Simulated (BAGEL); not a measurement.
# C2H4O2Si (SMILES C=C1O[SiH2]O1): a chain of runs

We compute the energy (HF/def2-SV(P)), then the energy (NEVPT2(2,2)/def2-SV(P)), then a single-point energy (CASPT2(2,2)/def2-SV(P)) of C2H4O2Si. 

The calculation is run with BAGEL 1.2.2.

1 further run of the same task is left out (set aside as unsound or not needed).

## (1) The structure to begin with

C2H4O2Si: 9 atoms, total charge 0, spin state singlet. SMILES: `C=C1O[SiH2]O1`. The Si4–H9 distance was set to 1.996 Å, away from the relaxed value. At this shape a bond of the SMILES string is far longer than usual.

Bond lengths: C1–C2 1.319 Å, C2–O3 1.381 Å, O3–Si4 1.676 Å, C2–O5 1.381 Å, Si4–O5 1.676 Å, C1–H6 1.079 Å, C1–H7 1.079 Å, Si4–H8 1.478 Å. Some angles: C1–C2–O3 128.1°, C1–C2–O5 128.1°, O3–C2–O5 103.9°, C2–O3–Si4 87.6°, O3–Si4–O5 80.9°, C2–O5–Si4 87.6°, C2–C1–H6 119.7°, C2–C1–H7 119.7°, O3–Si4–H8 115.3°, O5–Si4–H8 115.3°. A long bond or contact: Si4–H9 1.996 Å.

## (2) The energy at HF/def2-SV(P) (density fitting with svp-jkfit) (run 1)

Contents of hf.json:

```json
{ "bagel": [

{
  "title": "molecule",
  "basis": "def2-sv_p_.json",
  "df_basis": "svp-jkfit",
  "geometry": [
    { "atom": "C", "xyz": [     0.47121266,     2.87872563,    -2.89832020 ] },
    { "atom": "C", "xyz": [    -0.22798601,     1.03548677,    -1.37387814 ] },
    { "atom": "O", "xyz": [    -1.63110766,     1.20650698,     0.82028287 ] },
    { "atom": "Si", "xyz": [    -1.35671942,    -1.93818626,     1.08503350 ] },
    { "atom": "O", "xyz": [     0.27165758,    -1.51639939,    -1.59913349 ] },
    { "atom": "H", "xyz": [    -0.06584751,     4.79925429,    -2.47294285 ] },
    { "atom": "H", "xyz": [     1.57481271,     2.45183650,    -4.55901152 ] },
    { "atom": "H", "xyz": [    -3.73985304,    -3.37267736,     0.82519616 ] },
    { "atom": "H", "xyz": [     0.66915202,    -3.13977996,     4.03059685 ] }
  ]
},

{ "title": "hf" },

{ "title": "print", "file": "orbitals.molden", "orbitals": true }

]}
```

The basis set def2-SV(P) is read from a file made from the Basis Set Exchange's data (not shown).

Run with:

```sh
$ BAGEL_NUM_THREADS=1 BAGEL hf.json > hf.out
```

Standard output:

```text
* using 1 threads per process

  ===============================================================
  ===============================================================

  *** Geometry ***

  { "atom" : "C", "xyz" : [      0.471213,      2.878726,     -2.898320 ] },
  { "atom" : "C", "xyz" : [     -0.227986,      1.035487,     -1.373878 ] },
  { "atom" : "O", "xyz" : [     -1.631108,      1.206507,      0.820283 ] },
  { "atom" : "Si", "xyz" : [     -1.356719,     -1.938186,      1.085033 ] },
  { "atom" : "O", "xyz" : [      0.271658,     -1.516399,     -1.599133 ] },
  { "atom" : "H", "xyz" : [     -0.065848,      4.799254,     -2.472943 ] },
  { "atom" : "H", "xyz" : [      1.574813,      2.451837,     -4.559012 ] },
  { "atom" : "H", "xyz" : [     -3.739853,     -3.372677,      0.825196 ] },
  { "atom" : "H", "xyz" : [      0.669152,     -3.139780,      4.030597 ] },

  Number of auxiliary basis functions:      504

  Since a DF basis is specified, we compute 2- and 3-index integrals:
    o Being stored without compression. Storage requirement is 0.027 GB

  Number of basis functions:       82
  Number of electrons      :       46

    * METHOD: MOLECULE                             0.27

  *** RHF ***

  === Nuclear Repulsion ===
   229.1515407617

      * DIIS with orbital gradients will be used.

  === RHF iteration (def2-sv_p_.json) ===
      0       -516.16532849          0.01942286           0.09
      1       -516.34199591          0.01144876           0.09
      2       -516.40087408          0.00159367           0.09
      3       -516.40282235          0.00055651           0.09
      4       -516.40305389          0.00015342           0.09
      5       -516.40308400          0.00004991           0.09
      6       -516.40308705          0.00003359           0.09
      7       -516.40308817          0.00000479           0.09
      8       -516.40308819          0.00000179           0.09
      9       -516.40308819          0.00000070           0.09
     10       -516.40308819          0.00000024           0.09
     11       -516.40308819          0.00000008           0.09
     12       -516.40308819          0.00000002           0.09
     13       -516.40308819          0.00000001           0.09
    * SCF iteration converged.

    * Permanent dipole moment:
           (    0.412906,     0.463437,    -0.196832) a.u.

    * METHOD: HF                                   1.42

    * METHOD: PRINT                                0.01

  ===============================================================
```

Wall time 1.9 s (1 thread of Arm Neoverse V1, shared host); peak memory 0.15 GiB.

## (3) The energy at NEVPT2(2,2)/def2-SV(P) (density fitting with svp-jkfit) (run 2)

Contents of job.json:

```json
{ "bagel" : [

{
  "title" : "molecule",
  "basis" : "def2-sv_p_.json",
  "df_basis" : "svp-jkfit",
  "angstrom" : false,
  "geometry" : [
    { "atom" : "C", "xyz" : [     0.47121266,     2.87872563,    -2.89832020 ] },
    { "atom" : "C", "xyz" : [    -0.22798601,     1.03548677,    -1.37387814 ] },
    { "atom" : "O", "xyz" : [    -1.63110766,     1.20650698,     0.82028287 ] },
    { "atom" : "Si", "xyz" : [    -1.35671942,    -1.93818626,     1.08503350 ] },
    { "atom" : "O", "xyz" : [     0.27165758,    -1.51639939,    -1.59913349 ] },
    { "atom" : "H", "xyz" : [    -0.06584751,     4.79925429,    -2.47294285 ] },
    { "atom" : "H", "xyz" : [     1.57481271,     2.45183650,    -4.55901152 ] },
    { "atom" : "H", "xyz" : [    -3.73985304,    -3.37267736,     0.82519616 ] },
    { "atom" : "H", "xyz" : [     0.66915202,    -3.13977996,     4.03059685 ] }
  ]
},

{
  "title" : "hf"
},

{
  "title" : "casscf",
  "nstate" : 1,
  "nact" : 2,
  "nclosed" : 22,
  "active" : [22, 24],
  "maxiter" : 200,
  "natocc" : true
},

{
  "title" : "nevpt2",
  "nstate" : 1,
  "nact" : 2,
  "nclosed" : 22,
  "active" : [22, 24],
  "maxiter" : 200,
  "natocc" : true,
  "ncore" : 9
},

{
  "title" : "print",
  "file" : "orbitals.molden",
  "orbitals" : true
}

]}
```

The basis set def2-SV(P) is read from a file made from the Basis Set Exchange's data (not shown).

Run with:

```sh
$ BAGEL_NUM_THREADS=1 BAGEL job.json > job.out
```

Standard output:

```text
* using 1 threads per process

  ===============================================================
  ===============================================================

  *** Geometry ***

  { "atom" : "C", "xyz" : [      0.471213,      2.878726,     -2.898320 ] },
  { "atom" : "C", "xyz" : [     -0.227986,      1.035487,     -1.373878 ] },
  { "atom" : "O", "xyz" : [     -1.631108,      1.206507,      0.820283 ] },
  { "atom" : "Si", "xyz" : [     -1.356719,     -1.938186,      1.085033 ] },
  { "atom" : "O", "xyz" : [      0.271658,     -1.516399,     -1.599133 ] },
  { "atom" : "H", "xyz" : [     -0.065848,      4.799254,     -2.472943 ] },
  { "atom" : "H", "xyz" : [      1.574813,      2.451837,     -4.559012 ] },
  { "atom" : "H", "xyz" : [     -3.739853,     -3.372677,      0.825196 ] },
  { "atom" : "H", "xyz" : [      0.669152,     -3.139780,      4.030597 ] },

  Number of auxiliary basis functions:      504

  Since a DF basis is specified, we compute 2- and 3-index integrals:
    o Being stored without compression. Storage requirement is 0.027 GB

  Number of basis functions:       82
  Number of electrons      :       46

    * METHOD: MOLECULE                             0.27

  *** RHF ***

  === Nuclear Repulsion ===
   229.1515407617

      * DIIS with orbital gradients will be used.

  === RHF iteration (def2-sv_p_.json) ===
      0       -516.16532849          0.01942286           0.09
      1       -516.34199591          0.01144876           0.09
      2       -516.40087408          0.00159367           0.09
      3       -516.40282235          0.00055651           0.09
      4       -516.40305389          0.00015342           0.09
      5       -516.40308400          0.00004991           0.09
      6       -516.40308705          0.00003359           0.08
      7       -516.40308817          0.00000479           0.08
      8       -516.40308819          0.00000179           0.09
      9       -516.40308819          0.00000070           0.08
     10       -516.40308819          0.00000024           0.08
     11       -516.40308819          0.00000008           0.09
     12       -516.40308819          0.00000002           0.08
     13       -516.40308819          0.00000001           0.08
    * SCF iteration converged.

    * Permanent dipole moment:
           (    0.412906,     0.463437,    -0.196832) a.u.

    * METHOD: HF                                   1.39

  ---------------------------
      CASSCF calculation
  ---------------------------

    ==== Active orbitals : =====
         Orbital 22
         Orbital 24
    ============================

    * nstate   :      1
    * nclosed  :     22
    * nact     :      2
    * nvirt    :     58
  === CASSCF iteration (def2-sv_p_.json) ===

    * Using the second-order algorithm

      0  0      -516.41136120     1.08e-03      0.03

      1  0      -516.42313934     1.29e-03      0.42

      2  0      -516.42929294     4.20e-04      0.44

      3  0      -516.42957592     1.24e-04      0.42

      4  0      -516.42958568     3.17e-05      0.43

      5  0      -516.42958610     7.41e-06      0.44

      6  0      -516.42958612     1.68e-06      0.46

      7  0      -516.42958613     3.75e-07      0.47

      8  0      -516.42958613     8.36e-08      0.41

      9  0      -516.42958613     1.86e-08      0.39

     10  0      -516.42958613     4.13e-09      0.35

    * Second-order optimization converged. *

     guess   0:   closed 1.                   open ..

  === FCI iteration ===

      0  0      -516.40227993     7.20e-02      0.00
      1  0      -516.42958491     3.98e-04      0.00
      2  0 *    -516.42958613     7.71e-16      0.00

     * ci vector, state   0, <S^2> = 0.0000
       2.     0.9824686128
       .2    -0.1864280690

    * METHOD: CASSCF                               4.44

    * freezing 9 orbitals

  === DF-NEVPT2 calculation ===

    * 3-index integral transformation done
    * assembly done

      NEVPT2 correlation energy:   -0.6683854406      0.19

          (+0)     -0.6399900472
          (+0)'    -0.0034526805
          (+1)     -0.0106271043
          (+1)'    -0.0000000000
          (+2)     -0.0002303562
          (-1)     -0.0116678860
          (-1)'     0.0000000000
          (-2)     -0.0024173663

      NEVPT2 total energy:       -517.0979715666

    * METHOD: NEVPT2                               0.35

    * METHOD: PRINT                                0.01

  ===============================================================
```

Run time: 6.6 s. Hardware: 1 thread of Arm Neoverse V1, shared host; peak memory 0.15 GiB.

## (4) A single-point energy at CASPT2(2,2)/def2-SV(P) (density fitting with svp-jkfit) (run 3)

Contents of caspt2.json:

```json
{ "bagel": [

{
  "title": "molecule",
  "basis": "def2-sv_p_.json",
  "df_basis": "svp-jkfit",
  "geometry": [
    { "atom": "C", "xyz": [  0.47121266,  2.87872563, -2.89832020 ] },
    { "atom": "C", "xyz": [ -0.22798601,  1.03548677, -1.37387814 ] },
    { "atom": "O", "xyz": [ -1.63110766,  1.20650698,  0.82028287 ] },
    { "atom": "Si", "xyz": [ -1.35671942, -1.93818626,  1.08503350 ] },
    { "atom": "O", "xyz": [  0.27165758, -1.51639939, -1.59913349 ] },
    { "atom": "H", "xyz": [ -0.06584751,  4.79925429, -2.47294285 ] },
    { "atom": "H", "xyz": [  1.57481271,  2.45183650, -4.55901152 ] },
    { "atom": "H", "xyz": [ -3.73985304, -3.37267736,  0.82519616 ] },
    { "atom": "H", "xyz": [  0.66915202, -3.13977996,  4.03059685 ] }
  ]
},
{
  "title": "hf"
},
{
  "title": "casscf",
  "nstate": 1,
  "nact": 2,
  "nclosed": 22,
  "active": [22, 24],
  "maxiter": 200,
  "natocc": true
},
{
  "title": "print",
  "file": "orbitals.molden",
  "orbitals": true
},
{
  "title": "smith",
  "method": "caspt2",
  "ms": true,
  "xms": true,
  "sssr": true,
  "shift": 0.2,
  "shift_imag": true,
  "ncore": 9
}

]}
```

The basis set def2-SV(P) is read from a file made from the Basis Set Exchange's data (not shown).

Run with:

```sh
$ BAGEL_NUM_THREADS=1 BAGEL caspt2.json > caspt2.out
```

Standard output:

```text
* using 1 threads per process

  ===============================================================
  ===============================================================

  *** Geometry ***

  { "atom" : "C", "xyz" : [      0.471213,      2.878726,     -2.898320 ] },
  { "atom" : "C", "xyz" : [     -0.227986,      1.035487,     -1.373878 ] },
  { "atom" : "O", "xyz" : [     -1.631108,      1.206507,      0.820283 ] },
  { "atom" : "Si", "xyz" : [     -1.356719,     -1.938186,      1.085033 ] },
  { "atom" : "O", "xyz" : [      0.271658,     -1.516399,     -1.599133 ] },
  { "atom" : "H", "xyz" : [     -0.065848,      4.799254,     -2.472943 ] },
  { "atom" : "H", "xyz" : [      1.574813,      2.451837,     -4.559012 ] },
  { "atom" : "H", "xyz" : [     -3.739853,     -3.372677,      0.825196 ] },
  { "atom" : "H", "xyz" : [      0.669152,     -3.139780,      4.030597 ] },

  Number of auxiliary basis functions:      504

  Since a DF basis is specified, we compute 2- and 3-index integrals:
    o Being stored without compression. Storage requirement is 0.027 GB

  Number of basis functions:       82
  Number of electrons      :       46

    * METHOD: MOLECULE                             0.27

  *** RHF ***

  === Nuclear Repulsion ===
   229.1515407617

      * DIIS with orbital gradients will be used.

  === RHF iteration (def2-sv_p_.json) ===
      0       -516.16532849          0.01942286           0.09
      1       -516.34199591          0.01144876           0.10
      2       -516.40087408          0.00159367           0.08
      3       -516.40282235          0.00055651           0.08
      4       -516.40305389          0.00015342           0.08
      5       -516.40308400          0.00004991           0.09
      6       -516.40308705          0.00003359           0.08
      7       -516.40308817          0.00000479           0.08
      8       -516.40308819          0.00000179           0.08
      9       -516.40308819          0.00000070           0.09
     10       -516.40308819          0.00000024           0.09
     11       -516.40308819          0.00000008           0.08
     12       -516.40308819          0.00000002           0.08
     13       -516.40308819          0.00000001           0.09
    * SCF iteration converged.

    * Permanent dipole moment:
           (    0.412906,     0.463437,    -0.196832) a.u.

    * METHOD: HF                                   1.41

  ---------------------------
      CASSCF calculation
  ---------------------------

    ==== Active orbitals : =====
         Orbital 22
         Orbital 24
    ============================

    * nstate   :      1
    * nclosed  :     22
    * nact     :      2
    * nvirt    :     58
  === CASSCF iteration (def2-sv_p_.json) ===

    * Using the second-order algorithm

      0  0      -516.41136120     1.08e-03      0.04

      1  0      -516.42313934     1.29e-03      0.43

      2  0      -516.42929294     4.20e-04      0.44

      3  0      -516.42957592     1.24e-04      0.43

      4  0      -516.42958568     3.17e-05      0.44

      5  0      -516.42958610     7.41e-06      0.45

      6  0      -516.42958612     1.68e-06      0.48

      7  0      -516.42958613     3.75e-07      0.49

      8  0      -516.42958613     8.36e-08      0.43

      9  0      -516.42958613     1.86e-08      0.42

     10  0      -516.42958613     4.13e-09      0.38

    * Second-order optimization converged. *

     guess   0:   closed 1.                   open ..

  === FCI iteration ===

      0  0      -516.40227993     7.20e-02      0.00
      1  0      -516.42958491     3.98e-04      0.00
      2  0 *    -516.42958613     7.71e-16      0.00

     * ci vector, state   0, <S^2> = 0.0000
       2.     0.9824686128
       .2    -0.1864280690

    * METHOD: CASSCF                               4.64

    * METHOD: PRINT                                0.01

  === SMITH program ===

    * freezing 9 orbitals

    * Approximate memory requirement for SMITH calulation per MPI process:
      o Storage requirement for T-amplitude, lambda, and residual is 0.02 GB
      o Storage requirement for MO integrals is 0.01 GB
    * Calculating and saving rdm4f

    * Zeroth order energy : state  0       -0.8490286943

    * CASPT2 iteration is performed using orthogonal basis

      -------------------------------------------  CASPT2 iteration  ---------------------------------------------------
       #      aibj      arbs      arbi      airj      risj      airs      arst      rist         Etot      error   time
      ------------------------------------------------------------------------------------------------------------------

       0  -0.63820  -0.00311  -0.01201  -0.01166  -0.00036  -0.00308  -0.00000  -0.00000   -0.6684067  0.0007465   0.11
       1  -0.63833  -0.00313  -0.01203  -0.01180  -0.00038  -0.00313   0.00000  -0.00000   -0.6688021  0.0001126   0.09
       2  -0.63834  -0.00313  -0.01203  -0.01180  -0.00038  -0.00313  -0.00000  -0.00000   -0.6688099  0.0000235   0.09
       3  -0.63834  -0.00313  -0.01203  -0.01180  -0.00038  -0.00313  -0.00000  -0.00000   -0.6688102  0.0000049   0.10
       4  -0.63834  -0.00313  -0.01203  -0.01180  -0.00038  -0.00313   0.00000  -0.00000   -0.6688102  0.0000009   0.10

      ------------------------------------------------------------------------------------------------------------------

    * CASPT2 energy : state  0     -517.1014953241
        w/o shift correction       -517.0983963379
        reference weight              0.8282666060

    * METHOD: SMITH                                0.79

  ===============================================================
```

Wall time 7.5 s (1 thread of Arm Neoverse V1, shared host); peak memory 0.2 GiB.

## (5) What came out

| quantity | value |
| --- | --- |
| run 1, HF/def2-SV(P): total energy | -516.40309 Eh |
| run 1, HF/def2-SV(P): dipole moment | 1.66 D |
| run 1, HF/def2-SV(P): HOMO energy | -9.52 eV |
| run 1, HF/def2-SV(P): LUMO energy | 2.66 eV |
| run 1, HF/def2-SV(P): HOMO–LUMO gap | 12.18 eV |
| run 2, NEVPT2(2,2)/def2-SV(P): total energy | -517.09797 Eh |
| run 3, CASPT2(2,2)/def2-SV(P): total energy | -517.10150 Eh |
